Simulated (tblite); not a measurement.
**[CH7B5S]2− ([closo-2-(SMe)B5H4]2-), step by step**

Aim: energy and forces (GFN1-xTB), then energy and forces, then energy and gradient of [CH7B5S]2− ([closo-2-(SMe)B5H4]2-). The setting varied is the starting guess. 

The results are computed with tblite 0.8.0.

5 further runs of the same task are left out: 2 that didn't finish, 3 set aside as unsound or not needed.

### Step 1. The system as given

[CH7B5S]2− has 14 atoms, charge -2, and is taken as a singlet. The shape is that of a GFN1-xTB optimisation.

Bond lengths: B1–B3 1.692 Å, B2–B3 1.685 Å, B1–B4 1.688 Å, B2–B4 1.685 Å, B3–B5 1.684 Å, B4–B5 1.685 Å, B1–S6 1.847 Å, S6–C7 1.861 Å, C7–H8 1.092 Å, C7–H9 1.096 Å, C7–H10 1.092 Å, B2–H11 1.222 Å, B3–H12 1.209 Å, B4–H13 1.208 Å, B5–H14 1.222 Å. Some angles: B1–B3–B2 71.5°, B1–B3–B5 71.6°, B2–B3–B5 73.1°, B3–B1–B4 94.1°, B3–B1–S6 128.3°, B4–B1–S6 137.6°, B3–B2–B4 94.5°, B1–B4–B2 71.6°, B1–B4–B5 71.7°, B2–B4–B5 73.1°.

### Step 2. Energy and gradient at GFN1-xTB (run 1)

molecule.xyz

```xyz
14

B      0.321420     0.329290    -0.242590
B      0.962690    -1.216520    -1.289160
B      0.980520     0.388570    -1.799960
B     -0.535390    -1.096430    -0.528050
B     -0.612150    -0.144780    -1.916160
S      0.571940     1.513920     1.152400
C     -0.444950     0.844660     2.559820
H     -1.501380     0.796020     2.288520
H     -0.328160     1.518480     3.415740
H     -0.106210    -0.153130     2.845520
H      1.736010    -2.148590    -1.454680
H      1.724160     1.130030    -2.399620
H     -1.274510    -1.809970     0.108100
H     -1.493980     0.048450    -2.739890
```

xtb_job.py

```python
"""GFN1-xTB energy and gradient with ASE"""
import json
import numpy as np
from ase.io import read
from tblite.ase import TBLite
from ase.units import kJ, mol as mol_
from ase.units import Debye

atoms = read("molecule.xyz")
start = atoms.get_positions()

atoms.calc = TBLite(method="GFN1-xTB", charge=-2, guess="sad")
print(f"Potential energy: {atoms.get_potential_energy() / (kJ / mol_):.6f} kJ/mol")
print(f"Dipole: {np.linalg.norm(atoms.get_dipole_moment()) / Debye:.4f} D")
print("Charges:", np.round(atoms.get_charges(), 4))
print("Forces (eV/angstrom):")
for a, F in zip(atoms, atoms.get_forces()):
    print(f"{a.symbol:<2} {F[0]:11.6f} {F[1]:11.6f} {F[2]:11.6f}")
json.dump(dict(energy=atoms.get_potential_energy(), forces=atoms.get_forces().tolist(), dipole=atoms.get_dipole_moment().tolist(), charges=atoms.get_charges().tolist(),
               symbols=atoms.get_chemical_symbols(), start=start.tolist(), final=atoms.positions.tolist()), open("results.json", "w"))
```

The run is started by

```
$ python xtb_job.py
```

What it wrote:

```text
------------------------------------------------------------
  cycle        total energy    energy error   density error
------------------------------------------------------------
      1     -16.78683367281  -1.6964924E+01   7.2353062E-01
      2     -16.83683929988  -5.0005627E-02   4.3470252E-01
      3     -16.83745592223  -6.1662234E-04   4.1315753E-02
      4     -16.83926451585  -1.8085936E-03   9.5132880E-03
      5     -16.83933591517  -7.1399323E-05   6.2290685E-03
      6     -16.83936486642  -2.8951253E-05   3.7587735E-03
      7     -16.83937811650  -1.3250070E-05   9.6485468E-04
      8     -16.83938058609  -2.4695938E-06   2.6805969E-04
      9     -16.83938071886  -1.3277473E-07   5.1327032E-05
     10     -16.83938072156  -2.6953728E-09   2.4970831E-05
     11     -16.83938072166  -1.0142642E-10   1.0729216E-05
------------------------------------------------------------

 total:                                   0.008 sec
Potential energy: -44211.788002 kJ/mol
Dipole: 8.5598 D
Charges: [ 0.1277  0.0311 -0.517  -0.508   0.0312 -0.2985 -0.0537 -0.0173 -0.0607
 -0.0174 -0.2129 -0.1468 -0.1449 -0.2129]
Forces (eV/angstrom):
B     0.002233    0.007921    0.002761
B    -0.002118   -0.003206   -0.000254
B     0.007290    0.003266    0.007930
B     0.001700   -0.004393   -0.004097
B    -0.005821   -0.003201   -0.000649
S    -0.003221   -0.006321   -0.002256
C     0.003635    0.002933   -0.006426
H     0.000004    0.000339    0.002234
H    -0.000235    0.000311    0.000188
H    -0.000104   -0.000334    0.001587
H    -0.002050    0.002928   -0.000047
H    -0.000103    0.000290   -0.000276
H    -0.000245   -0.000867    0.000907
H    -0.000964    0.000334   -0.001603
```

Wall time 0.7 s (1 thread of Arm Neoverse V1, shared host).

### Step 3. Energy and forces at GFN1-xTB (run 2)

input.xyz

```xyz
14

B      0.321420     0.329290    -0.242590
B      0.962690    -1.216520    -1.289160
B      0.980520     0.388570    -1.799960
B     -0.535390    -1.096430    -0.528050
B     -0.612150    -0.144780    -1.916160
S      0.571940     1.513920     1.152400
C     -0.444950     0.844660     2.559820
H     -1.501380     0.796020     2.288520
H     -0.328160     1.518480     3.415740
H     -0.106210    -0.153130     2.845520
H      1.736010    -2.148590    -1.454680
H      1.724160     1.130030    -2.399620
H     -1.274510    -1.809970     0.108100
H     -1.493980     0.048450    -2.739890
```

run.py

```python
import json
import numpy as np
from ase.io import read
from tblite.ase import TBLite
from ase.units import Hartree
from ase.units import Debye

atoms = read("input.xyz")
start = atoms.get_positions()

atoms.calc = TBLite(method="GFN1-xTB", charge=-2, guess="eeq")
print(f"Energy: {atoms.get_potential_energy() / Hartree:.6f} Eh")
print(f"Dipole: {np.linalg.norm(atoms.get_dipole_moment()) / Debye:.4f} D")
print("Charges:", np.round(atoms.get_charges(), 4))
print("Forces (eV/angstrom):")
for a, F in zip(atoms, atoms.get_forces()):
    print(f"{a.symbol:<2} {F[0]:11.6f} {F[1]:11.6f} {F[2]:11.6f}")
json.dump(dict(energy=atoms.get_potential_energy(), forces=atoms.get_forces().tolist(), dipole=atoms.get_dipole_moment().tolist(), charges=atoms.get_charges().tolist(),
               symbols=atoms.get_chemical_symbols(), start=start.tolist(), final=atoms.positions.tolist()), open("results.json", "w"))
```

The run is started by

```
$ python run.py
```

What it wrote:

```text
------------------------------------------------------------
  cycle        total energy    energy error   density error
------------------------------------------------------------
      1     -16.77591933581  -1.6954010E+01   7.4416037E-01
      2     -16.83434221344  -5.8422878E-02   4.3831088E-01
      3     -16.83615180749  -1.8095940E-03   6.0423798E-02
      4     -16.83919299872  -3.0411912E-03   1.1757776E-02
      5     -16.83934313762  -1.5013890E-04   5.4335933E-03
      6     -16.83936011880  -1.6981182E-05   4.1784084E-03
      7     -16.83937823958  -1.8120779E-05   1.3138401E-03
      8     -16.83938026236  -2.0227828E-06   6.1927219E-04
      9     -16.83938070736  -4.4499660E-07   9.0694765E-05
     10     -16.83938072140  -1.4045806E-08   1.7919301E-05
------------------------------------------------------------

 total:                                   0.008 sec
Energy: -16.839381 Eh
Dipole: 8.5593 D
Charges: [ 0.1278  0.0312 -0.517  -0.5082  0.0313 -0.2986 -0.0537 -0.0173 -0.0607
 -0.0174 -0.2129 -0.1468 -0.1448 -0.2129]
Forces (eV/angstrom):
B     0.002240    0.007871    0.002658
B    -0.002086   -0.003190   -0.000279
B     0.007292    0.003260    0.007915
B     0.001583   -0.004512   -0.004006
B    -0.005804   -0.003175   -0.000680
S    -0.003203   -0.006271   -0.002214
C     0.003623    0.002926   -0.006406
H     0.000010    0.000339    0.002232
H    -0.000239    0.000318    0.000212
H    -0.000105   -0.000330    0.001583
H    -0.002070    0.002955   -0.000042
H    -0.000140    0.000256   -0.000239
H    -0.000161   -0.000780    0.000847
H    -0.000940    0.000331   -0.001580
```

It took 0.68 s on 1 thread of Arm Neoverse V1, shared host.

### Step 4. Energy and forces at GFN1-xTB (run 3)

input.xyz is that of step 3.

run.py

```python
"""GFN1-xTB energy and gradient with ASE"""
import json
import numpy as np
from ase.io import read
from tblite.ase import TBLite
from ase.units import kcal, mol as mol_
from ase.units import Debye

molecule = read("input.xyz")
start = molecule.get_positions()

molecule.calc = TBLite(method="GFN1-xTB", charge=-2, guess="eeqbc")
print(f"Energy: {molecule.get_potential_energy() / (kcal / mol_):.6f} kcal/mol")
print(f"Dipole: {np.linalg.norm(molecule.get_dipole_moment()) / Debye:.4f} D")
print("Charges:", np.round(molecule.get_charges(), 4))
print("Forces (eV/angstrom):")
for a, F in zip(molecule, molecule.get_forces()):
    print(f"{a.symbol:<2} {F[0]:11.6f} {F[1]:11.6f} {F[2]:11.6f}")
json.dump(dict(energy=molecule.get_potential_energy(), forces=molecule.get_forces().tolist(), dipole=molecule.get_dipole_moment().tolist(), charges=molecule.get_charges().tolist(),
               symbols=molecule.get_chemical_symbols(), start=start.tolist(), final=molecule.positions.tolist()), open("results.json", "w"))
```

The run is started by

```
$ python run.py
```

What it wrote:

```text
------------------------------------------------------------
  cycle        total energy    energy error   density error
------------------------------------------------------------
      1     -16.82785005175  -1.7005941E+01   7.2184972E-01
      2     -16.83835236365  -1.0502312E-02   4.3287420E-01
      3     -16.83862002581  -2.6766216E-04   2.2723303E-02
      4     -16.83930756098  -6.8753517E-04   7.7927853E-03
      5     -16.83934708460  -3.9523618E-05   5.3334447E-03
      6     -16.83936276644  -1.5681843E-05   4.0309699E-03
      7     -16.83938039985  -1.7633408E-05   4.8605658E-04
      8     -16.83938068355  -2.8369399E-07   1.5453049E-04
      9     -16.83938072063  -3.7079751E-08   2.2573235E-05
     10     -16.83938072184  -1.2182682E-09   6.7502248E-06
------------------------------------------------------------

 total:                                   0.008 sec
Energy: -10566.870937 kcal/mol
Dipole: 8.5594 D
Charges: [ 0.1277  0.0311 -0.5169 -0.508   0.0312 -0.2985 -0.0537 -0.0173 -0.0607
 -0.0174 -0.2129 -0.1468 -0.1448 -0.2129]
Forces (eV/angstrom):
B     0.002244    0.007913    0.002720
B    -0.002106   -0.003182   -0.000266
B     0.007265    0.003218    0.007908
B     0.001627   -0.004487   -0.004073
B    -0.005798   -0.003185   -0.000657
S    -0.003194   -0.006272   -0.002237
C     0.003612    0.002921   -0.006389
H     0.000007    0.000339    0.002232
H    -0.000238    0.000317    0.000205
H    -0.000105   -0.000332    0.001584
H    -0.002062    0.002943   -0.000045
H    -0.000097    0.000299   -0.000275
H    -0.000206   -0.000824    0.000882
H    -0.000950    0.000331   -0.001590
```

Wall time 0.68 s (1 thread of Arm Neoverse V1, shared host).

### Step 5. Outcome

```
                                 quantity         value
            run 1, GFN1-xTB: total energy  -16.83938 Eh
run 1, GFN1-xTB: largest force on an atom    0.011 eV/Å
```

**Reading.** Mulliken charges (run 1, GFN1-xTB) run from -0.52 on B3 to +0.13 on B1.
